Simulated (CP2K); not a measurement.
# CH4AlOS (SMILES C[O][Al][SH]): GFN2-xTB

Aim: the vertical electron affinity of CH4AlOS at GFN2-xTB, from 2 runs. 

Program for the calculation: CP2K 2026.2.

1 further run of the same task is left out (it didn't finish).

**1. The structure to begin with**

The species is CH4AlOS (8 atoms), meant as a doublet with charge 0. SMILES: `C[O][Al][SH]`. Geometry: relaxed at PBE0-D4/def2-TZVP. This is one conformer, not always the lowest.

Bond lengths: C1–O2 1.399 Å, O2–Al3 1.681 Å, Al3–S4 2.211 Å, C1–H5 1.095 Å, C1–H6 1.097 Å, C1–H7 1.095 Å, S4–H8 1.343 Å. Angles: C1–O2–Al3 138.8°, O2–Al3–S4 117.4°, O2–C1–H5 110.0°, O2–C1–H6 112.4°, O2–C1–H7 110.0°, Al3–S4–H8 93.1°, H5–C1–H6 108.1°, H5–C1–H7 108.0°, H6–C1–H7 108.1°.

**2. Energy and forces at GFN2-xTB**

Input file gas.inp:

```
&GLOBAL
  PROJECT_NAME gas
  RUN_TYPE ENERGY_FORCE
  PRINT_LEVEL MEDIUM
&END GLOBAL
&FORCE_EVAL
  METHOD QUICKSTEP
  &DFT
    CHARGE 0
    MULTIPLICITY 2
    UKS T
    # Quickstep
    &QS
      METHOD XTB
      EPS_DEFAULT 1.0E-10
      &XTB
        GFN_TYPE TBLITE
        &TBLITE
          METHOD GFN2
        &END TBLITE
        CHECK_ATOMIC_CHARGES F
      &END XTB
    &END QS
    # cluster boundary conditions
    &POISSON
      PERIODIC NONE
      POISSON_SOLVER ANALYTIC
    &END POISSON
    # self-consistent field
    &SCF
      SCF_GUESS ATOMIC
      EPS_SCF 1.0E-06
      MAX_SCF 150
      ADDED_MOS 2
      &DIAGONALIZATION
        ALGORITHM STANDARD
      &END DIAGONALIZATION
      &MIXING
        METHOD DIRECT_P_MIXING
        ALPHA 0.4
      &END MIXING
      &SMEAR ON
        METHOD FERMI_DIRAC
        ELECTRONIC_TEMPERATURE [K] 300
      &END SMEAR
    &END SCF
    &PRINT
      &MOMENTS
        PERIODIC F
        REFERENCE COM
        MAX_MOMENT 1
      &END MOMENTS
      &MO ON
        ENERGIES T
        OCCUPATION_NUMBERS T
        NDIGITS 6
        &EACH
          QS_SCF 0
        &END EACH
        ADD_LAST NUMERIC
      &END MO
      &HIRSHFELD OFF
      &END HIRSHFELD
    &END PRINT
  &END DFT
  &SUBSYS
    &CELL
      ABC [angstrom] 11.5 15.7 12.1
      PERIODIC NONE
    &END CELL
    &COORD
      SCALED T
      C    0.50030000   0.62864968   0.52697934
      O    0.56279565   0.57738854   0.45342562
      Al   0.56673478   0.47517834   0.41222727
      S    0.44127391   0.38631210   0.48887190
      H    0.45770870   0.68050955   0.48205372
      H    0.43326522   0.59291083   0.57175620
      H    0.55931739   0.65689809   0.58777273
      H    0.48017826   0.31949045   0.43021074
    &END COORD
  &END SUBSYS
  # extra output
  &PRINT
    &FORCES ON
    &END FORCES
  &END PRINT
&END FORCE_EVAL
```

The run is started by

```console
$ OMP_NUM_THREADS=1 cp2k.psmp -i gas.inp > gas.out 2>&1
```

Output:

```text
CP2K| version string:                                       CP2K version 2026.2
[...]
 GLOBAL| Method name                                                        CP2K
[...]
 GLOBAL| Run type                                                   ENERGY_FORCE
[...]
                             - Atoms:                                          8
[...]
                             - Spherical basis functions:                     30
[...]
 Number of electrons:                                                         12
[...]
  *** SCF run converged in    16 steps ***
[...]
  Fermi energy:                                                -0.32484770386915
[...]
 TB_DIPOLE| Moment [Debye]          0.92697736      -0.49201012      -0.99045975
 TB_DIPOLE| Derivative [a.u.]       0.00000000       0.00000000       0.00000000
[...]
 ENERGY| Total FORCE_EVAL ( QS ) energy [hartree]            -12.595080332163107
 FORCES| Atomic forces [hartree/bohr]
 FORCES|   Atom     x               y               z               |f|
 FORCES|      1 -1.59105281E-03  1.24662063E-02  5.04934859E-03   1.35437686E-02
 FORCES|      2 -6.18368905E-03 -1.64438246E-02  1.02144414E-03   1.75977478E-02
 FORCES|      3  8.70476026E-03  1.33920864E-02 -4.19150929E-03   1.65133152E-02
 FORCES|      4 -2.70769377E-03 -1.11291393E-02 -6.86205063E-04   1.14743289E-02
 FORCES|      5  6.26948755E-04 -1.01940205E-03 -1.03433931E-03   1.58180375E-03
 FORCES|      6  2.71909252E-03 -2.60903141E-04 -2.56820817E-03   3.74929697E-03
 FORCES|      7  7.72233730E-04 -1.07978331E-03 -9.01003061E-04   1.60439504E-03
 FORCES|      8 -2.34059963E-03  4.07475982E-03  3.31047216E-03   5.74815624E-03
 FORCES| Sum    -9.10729825E-17  3.46944695E-18  1.02348685E-16
 FORCES| Total atomic force                                       1.37045899E-16
[...]
```

It took 0.96 s on 1 thread of Intel Xeon Platinum 8488C (Sapphire Rapids), shared host; peak memory 0.19 GiB.

**3. The singlet anion, same level**

Input file run.inp:

```
&GLOBAL
 PROJECT_NAME run
 RUN_TYPE ENERGY_FORCE
 PRINT_LEVEL MEDIUM
&END GLOBAL
&FORCE_EVAL
 METHOD QUICKSTEP
 &DFT
  CHARGE -1
  MULTIPLICITY 1
  ! Quickstep
  &QS
   METHOD XTB
   EPS_DEFAULT 1.0E-10
   &XTB
    GFN_TYPE TBLITE
    &TBLITE
     METHOD GFN2
    &END TBLITE
    CHECK_ATOMIC_CHARGES F
   &END XTB
  &END QS
  &POISSON
   PERIODIC NONE
   POISSON_SOLVER ANALYTIC
  &END POISSON
  &SCF
   SCF_GUESS ATOMIC
   EPS_SCF 1.0E-06
   MAX_SCF 150
   ADDED_MOS 2
   &DIAGONALIZATION
    ALGORITHM STANDARD
   &END DIAGONALIZATION
   &MIXING
    METHOD DIRECT_P_MIXING
    ALPHA 0.4
   &END MIXING
   &SMEAR ON
    METHOD FERMI_DIRAC
    ELECTRONIC_TEMPERATURE [K] 300
   &END SMEAR
  &END SCF
  &PRINT
   &MOMENTS
    PERIODIC F
    REFERENCE COM
    MAX_MOMENT 1
   &END MOMENTS
   &MO ON
    ENERGIES T
    OCCUPATION_NUMBERS T
    NDIGITS 6
    &EACH
     QS_SCF 0
    &END EACH
    ADD_LAST NUMERIC
   &END MO
   &HIRSHFELD OFF
   &END HIRSHFELD
  &END PRINT
 &END DFT
 ! structure
 &SUBSYS
  ! box in angstrom
  &CELL
   ABC [angstrom] 11.5 15.7 12.1
   PERIODIC NONE
  &END CELL
  &COORD
   SCALED T
   C    0.50030000   0.62864968   0.52697934
   O    0.56279565   0.57738854   0.45342562
   Al   0.56673478   0.47517834   0.41222727
   S    0.44127391   0.38631210   0.48887190
   H    0.45770870   0.68050955   0.48205372
   H    0.43326522   0.59291083   0.57175620
   H    0.55931739   0.65689809   0.58777273
   H    0.48017826   0.31949045   0.43021074
  &END COORD
 &END SUBSYS
 ! extra output
 &PRINT
  &FORCES ON
  &END FORCES
 &END PRINT
&END FORCE_EVAL
```

The run is started by

```console
$ OMP_NUM_THREADS=1 cp2k.psmp run.inp > run.out
```

Output:

```text
CP2K| version string:                                       CP2K version 2026.2
[...]
 GLOBAL| Method name                                                        CP2K
[...]
 GLOBAL| Run type                                                   ENERGY_FORCE
[...]
                             - Atoms:                                          8
[...]
                             - Spherical basis functions:                     30
[...]
 Number of electrons:                                                         24
[...]
  *** SCF run converged in    17 steps ***
[...]
  Fermi energy:                                                 0.00347059268885
[...]
 TB_DIPOLE| Moment [Debye]          1.04680052       0.98131961      -0.68091570
 TB_DIPOLE| Derivative [a.u.]       0.00000000       0.00000000       0.00000000
[...]
 ENERGY| Total FORCE_EVAL ( QS ) energy [hartree]            -12.773830310176500
 FORCES| Atomic forces [hartree/bohr]
 FORCES|   Atom     x               y               z               |f|
 FORCES|      1  6.79813230E-03  4.87637155E-03 -4.82627801E-03   9.65849686E-03
 FORCES|      2 -2.12065422E-02  1.48325233E-02  2.37359185E-02   3.51157373E-02
 FORCES|      3  4.59389312E-02 -6.95479554E-04 -4.23942055E-02   6.25151002E-02
 FORCES|      4 -3.40060062E-02 -3.18538853E-02  2.21506306E-02   5.15919461E-02
 FORCES|      5 -1.66315573E-03  2.87639054E-03 -1.16491156E-03   3.52089881E-03
 FORCES|      6  1.59157304E-03 -6.35232230E-04 -1.65070918E-03   2.37938343E-03
 FORCES|      7  1.67242061E-03  1.79061123E-03  2.44304601E-03   3.46002212E-03
 FORCES|      8  8.74646920E-04  8.80870045E-03  1.70650916E-03   9.01500884E-03
 FORCES| Sum    -6.57026517E-17  1.38777878E-17  1.64798730E-17
 FORCES| Total atomic force                                       6.91449032E-17
[...]
```

It took 1 s on 1 thread of Intel Xeon Platinum 8488C (Sapphire Rapids), shared host; peak memory 0.19 GiB.

**4. Outcome**

Level: GFN2-xTB.

| quantity | value |
| --- | --- |
| doublet CH4AlOS: total energy | -12.59508 Eh |
| doublet CH4AlOS: dipole moment (from atomic charges alone) | 1.44 D |
| doublet CH4AlOS: HOMO energy (highest over α and β) | -9.07 eV |
| doublet CH4AlOS: LUMO energy (lowest over α and β) | -8.60 eV |
| doublet CH4AlOS: largest force on an atom | 0.905 eV/Å |
| singlet anion: total energy | -12.77383 Eh |
| singlet anion: HOMO energy | -1.13 eV |
| singlet anion: LUMO energy | 0.99 eV |
| singlet anion: HOMO–LUMO gap | 2.12 eV |
| singlet anion: largest force on an atom | 3.215 eV/Å |
| vertical electron affinity (to the singlet anion) | 4.864 eV |

What this shows: At fixed nuclei the extra electron is bound by 4.86 eV (112 kcal/mol). The largest force (doublet CH4AlOS) is 0.90 eV/Å: the shape isn't a stationary point for this species at this level. A minimal valence basis can't be trusted even for the sign of an electron affinity. No empirical shift is applied, and without it xTB methods put this difference several eV too high. The dipole (doublet CH4AlOS) comes from point charges on the atoms alone, without atomic dipoles, so it is partial.
